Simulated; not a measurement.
# Rb3Zn: the cost of one run

Method: DFT PBE, scalar-relativistic, plane waves, PAW.

## (1) The starting structure

The structure is tetragonal, space group I4/mmm (No. 139). The conventional cell has a = 6.279 Å, b = 6.279 Å, c = 12.635 Å, α = 90.00°, β = 90.00°, γ = 90.00°. Rb (site symmetry -4m2) has 8 Rb at 4.44 to 4.45 Å and 4 Zn at 4.45 Å as nearest neighbours. Rb (site symmetry 4/mmm) has 4 Zn at 4.44 Å and 8 Rb at 4.45 Å as nearest neighbours. Zn (site symmetry 4/mmm) has 12 Rb at 4.44 to 4.45 Å as nearest neighbours.

Structure file:

```
CELL_PARAMETERS angstrom
-3.13969 3.13969 6.31754
3.13969 -3.13969 6.31754
3.13969 3.13969 -6.31754
ATOMIC_POSITIONS crystal
Rb 0.75000 0.25000 0.50000
Rb 0.25000 0.75000 0.50000
Rb 0.50000 0.50000 0.00000
Zn 0.00000 0.00000 0.00000
```

The structure comes from the Materials Project (structure only).

## (2) A distortion that keeps the symmetry

What differs from the listed cell: strain xx, yy, zz, yz, xz, xy = +0.2, +0.2, -1.3, +0.0, +0.0, +0.0 %.

Contents of input.yaml:

```yaml
crystal:
  lattice:
    - [-3.1456534072, 3.1456534072, 6.2347752915]
    - [3.1456534072, -3.1456534072, 6.2347752915]
    - [3.1456534072, 3.1456534072, -6.2347752915]
  atoms:
    - { symbol: Rb, position: [0.75, 0.25, 0.5] }
    - { symbol: Rb, position: [0.25, 0.75, 0.5] }
    - { symbol: Rb, position: [0.5, 0.5, 0.0] }
    - { symbol: Zn, position: [0.0, 0.0, 0.0] }
basis:
  ecutwfc: 420
kpoints:
  mp_grid: { grid: [10, 10, 10] }
hamiltonian:
  xc: pbe
scf:
  occupations: { method: gaussian, width: 0.1 }
output:
  forces: true
  stress: true
  eigenvalues: true
```

Run with:

```sh
dft run input.yaml --threads 1 --pin off --max-ram 1331MiB --backend cpu --events-out ev --progress --plain --runs-dir out
```

Q: Estimate wall time and peak memory on 1 thread of an Arm CPU, shared host.

About 65 s, with a peak of 0.75 GiB.
